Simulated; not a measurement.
**C5H10O2: geometry at several levels**

Aim: geometry at several levels, for C5H10O2, with the cost of each level.

Computed with an electronic-structure code (the levels named in each step, unless a step's input says otherwise).

**1. The system as given**

Bond lengths (14 of 17 bonds, heavy atoms first): C1–C2 1.519 Å, C2–C3 1.535 Å, C3–O4 1.402 Å, C2–C5 1.539 Å, C5–O6 1.432 Å, C2–C7 1.540 Å, O6–C7 1.427 Å, C1–H8 1.088 Å, C1–H9 1.088 Å, C1–H10 1.087 Å, C3–H11 1.102 Å, C3–H12 1.093 Å, O4–H13 0.964 Å, C5–H14 1.093 Å. Angles (14 of 32 angles, heavy atoms first): C1–C2–C3 110.5°, C1–C2–C5 116.2°, C1–C2–C7 115.5°, C3–C2–C5 114.2°, C3–C2–C7 114.1°, C5–C2–C7 84.2°, C2–C3–O4 114.3°, C2–C5–O6 91.5°, C5–O6–C7 92.5°, C2–C7–O6 91.6°, C2–C1–H8 110.1°, C2–C1–H9 110.2°, C2–C1–H10 110.6°, C2–C3–H11 108.4°.

As a file:

```xyz
17

C    -1.3210   -0.9375   -1.2824
C    -0.3119   -0.2610   -0.3705
C     1.0575   -0.9448   -0.4825
O     1.9700   -0.5758    0.5156
C    -0.7702   -0.0005    1.0757
O    -0.6071    1.4123    0.9117
C    -0.2581    1.2749   -0.4654
H    -0.9733   -0.9077   -2.3132
H    -1.4525   -1.9769   -0.9903
H    -2.2845   -0.4369   -1.2260
H     1.4701   -0.7357   -1.4829
H     0.9371   -2.0263   -0.3780
H     1.9996    0.3860    0.5794
H    -0.1172   -0.3995    1.8557
H    -1.8091   -0.2660    1.2872
H    -1.0107    1.7206   -1.1231
H     0.7173    1.7199   -0.6912
```

**2. A rough first relaxation, PBE-D4/def2-SVP**

Contents of input.yaml:

```yaml
crystal:
  periodic: [false, false, false]
  atoms:
    - { symbol: C, position_ang: [-1.32098, -0.93755, -1.28243] }
    - { symbol: C, position_ang: [-0.31186, -0.26104, -0.37049] }
    - { symbol: C, position_ang: [1.05745, -0.94476, -0.48254] }
    - { symbol: O, position_ang: [1.96995, -0.57581, 0.51562] }
    - { symbol: C, position_ang: [-0.77019, -0.00052, 1.07573] }
    - { symbol: O, position_ang: [-0.60714, 1.41227, 0.91171] }
    - { symbol: C, position_ang: [-0.25806, 1.27489, -0.46544] }
    - { symbol: H, position_ang: [-0.97328, -0.90775, -2.31318] }
    - { symbol: H, position_ang: [-1.4525, -1.97694, -0.99032] }
    - { symbol: H, position_ang: [-2.2845, -0.43687, -1.22604] }
    - { symbol: H, position_ang: [1.47013, -0.73571, -1.48287] }
    - { symbol: H, position_ang: [0.93708, -2.02633, -0.37803] }
    - { symbol: H, position_ang: [1.99964, 0.386, 0.57944] }
    - { symbol: H, position_ang: [-0.11724, -0.39945, 1.85573] }
    - { symbol: H, position_ang: [-1.80911, -0.26602, 1.28716] }
    - { symbol: H, position_ang: [-1.01073, 1.72062, -1.12313] }
    - { symbol: H, position_ang: [0.71728, 1.71989, -0.69123] }
basis:
  gaussian: { orbitals: def2-SVP }
hamiltonian:
  xc: pbe
  dispersion: d4
relax:
  f_tol: 0.03
  max_steps: 200
```

The run is started by

```console
> dft run input.yaml --threads 4 --pin off --max-ram 10240MiB --backend cpu --events-out ev --progress --plain --runs-dir out
```

The log of the run (excerpt; [...] marks lines left out):

```text
Warning: RAYON_NUM_THREADS=4 ignored (pool sized by the plan → 4); use --threads N
[...]
Functional definition: PBE
[...]
1656 factors; their error is unknown
[...]
mean field -9422.27231829 eV, -346.2621210516 hartree, gradient 2.1e-5 eV, S^2 0.000000; 0 other end points of the search recorded, 0 dependent functions left out
[...]
reference -9422.27235035 eV, -346.2621222300 hartree; 28, 28 occupied and 120, 120 virtual orbitals, 1656 factors
relax step   1: F+E_penalty+E_count = -9422.65227042 eV  Δ(F+E_penalty+E_count) = +0.000e0 eV  max|allowed force component| = 7.328e-1 eV/Å  Δτ_max = 0.0000 Å  (31 SCF iters, accepted)
[...]
relax step   4: F+E_penalty+E_count = -9422.75700818 eV  Δ(F+E_penalty+E_count) = -1.105e-3 eV  max|allowed force component| = 4.301e-2 eV/Å  Δτ_max = 0.0123 Å  (31 SCF iters, accepted)
[...]
relax step   7: F+E_penalty+E_count = -9422.75824657 eV  Δ(F+E_penalty+E_count) = +3.349e-4 eV  max|allowed force component| = 2.269e-1 eV/Å  Δτ_max = 0.1473 Å  (29 SCF iters, rejected (line search))
[...]
relax step  10: F+E_penalty+E_count = -9422.76910559 eV  Δ(F+E_penalty+E_count) = -4.994e-3 eV  max|allowed force component| = 3.367e-1 eV/Å  Δτ_max = 0.1110 Å  (30 SCF iters, accepted)
[...]
relax step  13: F+E_penalty+E_count = -9422.77964228 eV  Δ(F+E_penalty+E_count) = +3.559e-3 eV  max|allowed force component| = 4.440e-1 eV/Å  Δτ_max = 0.1225 Å  (30 SCF iters, rejected (line search))
[...]
Atom 0 at    -1.312776    -0.971962    -1.321698 Å, force     0.001599    -0.003598     0.000128 eV/Å
Atom 1 at    -0.315934    -0.280028    -0.407632 Å, force    -0.011598    -0.003043    -0.013837 eV/Å
Atom 2 at     1.079548    -0.919697    -0.480020 Å, force     0.015074    -0.006377     0.008321 eV/Å
Atom 3 at     2.016457    -0.352853     0.411394 Å, force     0.010439     0.007151     0.004157 eV/Å
Atom 4 at    -0.713678    -0.011210     1.065652 Å, force    -0.009287     0.003056     0.002830 eV/Å
Atom 5 at    -0.150631     1.327871     0.990496 Å, force    -0.004921     0.010087     0.009747 eV/Å
Atom 6 at    -0.205015     1.264569    -0.460438 Å, force    -0.003287     0.005417    -0.000316 eV/Å
Atom 7 at    -0.969417    -0.951932    -2.376871 Å, force     0.000565     0.000466     0.000051 eV/Å
Atom 8 at    -1.443378    -2.035936    -1.034937 Å, force    -0.002607    -0.001458    -0.005511 eV/Å
Atom 9 at    -2.307083    -0.482959    -1.278850 Å, force     0.003240    -0.001967     0.002819 eV/Å
Atom 10 at     1.443179    -0.837794    -1.535919 Å, force    -0.006120     0.001226    -0.004340 eV/Å
Atom 11 at     0.981187    -2.011424    -0.263330 Å, force    -0.003311     0.001176     0.000645 eV/Å
Atom 12 at     1.600196     0.439564     0.817640 Å, force     0.005397    -0.013522    -0.004203 eV/Å
Atom 13 at    -0.230643    -0.624647     1.856057 Å, force     0.006175     0.003349    -0.005518 eV/Å
Atom 14 at    -1.815807     0.017445     1.233253 Å, force    -0.001032     0.005068    -0.000931 eV/Å
Atom 15 at    -1.117259     1.767103    -0.859716 Å, force    -0.005183    -0.002858     0.003250 eV/Å
Atom 16 at     0.696995     1.708810    -0.935392 Å, force     0.004858    -0.004174     0.002710 eV/Å
Dipole moment:    -0.460478    -0.103485    -0.283170 e Å
```

Hardware: 4 threads of Intel Xeon 6975P-C (Granite Rapids), shared host; peak memory 0.22 GiB.

Step by step:

```csv
step,energy from step 1 (eV),largest force component (eV/Å)
1,0.0000,0.7328
2,-0.0917,0.2095
3,-0.1036,0.1349
4,-0.1047,0.0430
5,-0.1056,0.0411
6,-0.1063,0.0475
7,-0.1060,0.2269
8,-0.1090,0.0642
9,-0.1118,0.1867
10,-0.1168,0.3367
11,-0.1209,0.7872
12,-0.1309,0.5743
13,-0.1274,0.4440
14,-0.1406,0.1527
15,-0.1416,0.0151
```

Step 1 is the start. Steps 7, 13 were tried and not accepted.

Before: Bond lengths (14 of 17 bonds, heavy atoms first): C1–C2 1.519 Å, C2–C3 1.535 Å, C3–O4 1.402 Å, C2–C5 1.539 Å, C5–O6 1.432 Å, C2–C7 1.540 Å, O6–C7 1.427 Å, C1–H8 1.088 Å, C1–H9 1.088 Å, C1–H10 1.087 Å, C3–H11 1.102 Å, C3–H12 1.093 Å, O4–H13 0.964 Å, C5–H14 1.093 Å. Angles (14 of 32 angles, heavy atoms first): C1–C2–C3 110.5°, C1–C2–C5 116.2°, C1–C2–C7 115.5°, C3–C2–C5 114.2°, C3–C2–C7 114.1°, C5–C2–C7 84.2°, C2–C3–O4 114.3°, C2–C5–O6 91.5°, C5–O6–C7 92.5°, C2–C7–O6 91.6°, C2–C1–H8 110.1°, C2–C1–H9 110.2°, C2–C1–H10 110.6°, C2–C3–H11 108.4°.

After: Bond lengths (14 of 17 bonds, heavy atoms first): C1–C2 1.519 Å, C2–C3 1.537 Å, C3–O4 1.412 Å, C2–C5 1.550 Å, C5–O6 1.455 Å, C2–C7 1.549 Å, O6–C7 1.453 Å, C1–H8 1.110 Å, C1–H9 1.110 Å, C1–H10 1.109 Å, C3–H11 1.120 Å, C3–H12 1.117 Å, O4–H13 0.983 Å, C5–H14 1.111 Å. Angles (14 of 32 angles, heavy atoms first): C1–C2–C3 112.2°, C1–C2–C5 118.9°, C1–C2–C7 118.7°, C3–C2–C5 110.5°, C3–C2–C7 110.4°, C5–C2–C7 83.0°, C2–C3–O4 113.9°, C2–C5–O6 90.6°, C5–O6–C7 89.8°, C2–C7–O6 90.7°, C2–C1–H8 111.2°, C2–C1–H9 111.0°, C2–C1–H10 111.4°, C2–C3–H11 108.0°.

**3. Relaxation, HF/STO-3G**

Contents of input.yaml:

```yaml
crystal:
  periodic: [false, false, false]
  atoms:
    - { symbol: C, position_ang: [-1.3127761, -0.97196156, -1.321698] }
    - { symbol: C, position_ang: [-0.3159339, -0.28002805, -0.40763194] }
    - { symbol: C, position_ang: [1.07954761, -0.91969745, -0.48002001] }
    - { symbol: O, position_ang: [2.01645739, -0.35285293, 0.41139448] }
    - { symbol: C, position_ang: [-0.71367838, -0.01121045, 1.06565153] }
    - { symbol: O, position_ang: [-0.15063097, 1.32787106, 0.99049628] }
    - { symbol: C, position_ang: [-0.2050148, 1.26456928, -0.46043794] }
    - { symbol: H, position_ang: [-0.96941726, -0.95193193, -2.37687092] }
    - { symbol: H, position_ang: [-1.44337799, -2.03593608, -1.03493721] }
    - { symbol: H, position_ang: [-2.30708342, -0.48295899, -1.27884986] }
    - { symbol: H, position_ang: [1.44317942, -0.83779378, -1.53591892] }
    - { symbol: H, position_ang: [0.98118673, -2.01142368, -0.26333007] }
    - { symbol: H, position_ang: [1.60019566, 0.43956386, 0.81764039] }
    - { symbol: H, position_ang: [-0.23064344, -0.62464718, 1.85605711] }
    - { symbol: H, position_ang: [-1.815807, 0.01744453, 1.23325294] }
    - { symbol: H, position_ang: [-1.11725905, 1.76710335, -0.85971573] }
    - { symbol: H, position_ang: [0.6969955, 1.70880999, -0.93539211] }
basis:
  gaussian: { orbitals: STO-3G }
hamiltonian:
  xc: hf
relax:
  f_tol: 0.004
  max_steps: 150
```

The run is started by

```console
> dft run input.yaml --threads 4 --pin off --max-ram 10240MiB --backend cpu --events-out ev --progress --plain --runs-dir out
```

The log of the run (excerpt; [...] marks lines left out):

```text
Warning: RAYON_NUM_THREADS=4 ignored (pool sized by the plan → 4); use --threads N
[...]
Functional definition: HF
[...]
708 factors; integrals over basis functions are off by at most 1.6e-5 eV
[...]
mean field -9265.87125914 eV, -340.5144881403 hartree, gradient 8.4e-6 eV, S^2 0.000000; 0 other end points of the search recorded, 0 dependent functions left out
[...]
reference -9265.87125914 eV, -340.5144881403 hartree; 28, 28 occupied and 17, 17 virtual orbitals, 708 factors
relax step   1: F+E_penalty+E_count = -9265.87125914 eV  Δ(F+E_penalty+E_count) = +0.000e0 eV  max|allowed force component| = 1.294e0 eV/Å  Δτ_max = 0.0000 Å  (27 SCF iters, accepted)
[...]
relax step   5: F+E_penalty+E_count = -9266.01441975 eV  Δ(F+E_penalty+E_count) = +2.542e-3 eV  max|allowed force component| = 1.286e0 eV/Å  Δτ_max = 0.1371 Å  (31 SCF iters, rejected (line search))
[...]
Atom 7 at    -0.974402    -0.889037    -2.325302 Å, force    -0.000133    -0.000048    -0.000255 eV/Å
Atom 8 at    -1.463345    -1.969645    -1.023196 Å, force    -0.000007    -0.000051     0.000051 eV/Å
Atom 9 at    -2.288503    -0.429321    -1.245784 Å, force     0.000080     0.000090     0.000020 eV/Å
Atom 10 at     1.472136    -0.810711    -1.464195 Å, force     0.000185     0.000114    -0.000183 eV/Å
Atom 11 at     0.916630    -2.037263    -0.322339 Å, force    -0.000162     0.000083     0.000009 eV/Å
Atom 12 at     2.192241     0.385731     0.363074 Å, force     0.000534     0.000786     0.000275 eV/Å
Atom 13 at    -0.139122    -0.363599     1.882472 Å, force     0.000014     0.000006     0.000123 eV/Å
Atom 14 at    -1.828724    -0.355938     1.307041 Å, force    -0.000047     0.000149    -0.000021 eV/Å
Atom 15 at    -0.971380     1.738242    -1.171466 Å, force    -0.000036    -0.000018     0.000144 eV/Å
Atom 16 at     0.708983     1.753679    -0.599510 Å, force    -0.000003    -0.000112     0.000132 eV/Å
Dipole moment:    -0.062114    -0.105708    -0.418061 e Å
```

It took 9.2 s on 4 threads of Intel Xeon 6975P-C (Granite Rapids), shared host; peak memory 0.12 GiB.

Relaxation path:

```
step  E - E(step 1) (eV)  largest force component (eV/Å)
   1              0.0000                          1.2944
   2             -0.1338                          0.3810
   3             -0.1414                          0.1478
   4             -0.1457                          0.0998
   5             -0.1432                          1.2860
   6             -0.1560                          0.3840
   7             -0.1591                          1.2477
   8             -0.2013                          0.4841
   9             -0.2227                          0.6029
  10             -0.2260                          0.2876
  11             -0.2449                          0.1836
  12             -0.2485                          0.0539
  13             -0.2496                          0.1480
  14             -0.2501                          0.0592
  15             -0.2503                          0.0171
  16             -0.2504                          0.0124
  17             -0.2505                          0.0103
  18             -0.2505                          0.0054
  19             -0.2505                          0.0009
```

Step 1 is the start. Step 5 was tried and not accepted.

Before: Bond lengths (14 of 17 bonds, heavy atoms first): C1–C2 1.519 Å, C2–C3 1.537 Å, C3–O4 1.412 Å, C2–C5 1.550 Å, C5–O6 1.455 Å, C2–C7 1.549 Å, O6–C7 1.453 Å, C1–H8 1.110 Å, C1–H9 1.110 Å, C1–H10 1.109 Å, C3–H11 1.120 Å, C3–H12 1.117 Å, O4–H13 0.983 Å, C5–H14 1.111 Å. Angles (14 of 32 angles, heavy atoms first): C1–C2–C3 112.2°, C1–C2–C5 118.9°, C1–C2–C7 118.7°, C3–C2–C5 110.5°, C3–C2–C7 110.4°, C5–C2–C7 83.0°, C2–C3–O4 113.9°, C2–C5–O6 90.6°, C5–O6–C7 89.8°, C2–C7–O6 90.7°, C2–C1–H8 111.2°, C2–C1–H9 111.0°, C2–C1–H10 111.4°, C2–C3–H11 108.0°.

After: Bond lengths (14 of 17 bonds, heavy atoms first): C1–C2 1.541 Å, C2–C3 1.557 Å, C3–O4 1.432 Å, C2–C5 1.557 Å, C5–O6 1.456 Å, C2–C7 1.558 Å, O6–C7 1.454 Å, C1–H8 1.086 Å, C1–H9 1.086 Å, C1–H10 1.086 Å, C3–H11 1.097 Å, C3–H12 1.094 Å, O4–H13 0.990 Å, C5–H14 1.094 Å. Angles (14 of 32 angles, heavy atoms first): C1–C2–C3 110.2°, C1–C2–C5 115.4°, C1–C2–C7 114.6°, C3–C2–C5 114.7°, C3–C2–C7 115.6°, C5–C2–C7 84.5°, C2–C3–O4 114.5°, C2–C5–O6 91.7°, C5–O6–C7 92.0°, C2–C7–O6 91.8°, C2–C1–H8 110.5°, C2–C1–H9 110.5°, C2–C1–H10 110.7°, C2–C3–H11 108.7°.

(Part 1 of 2 ends here.)
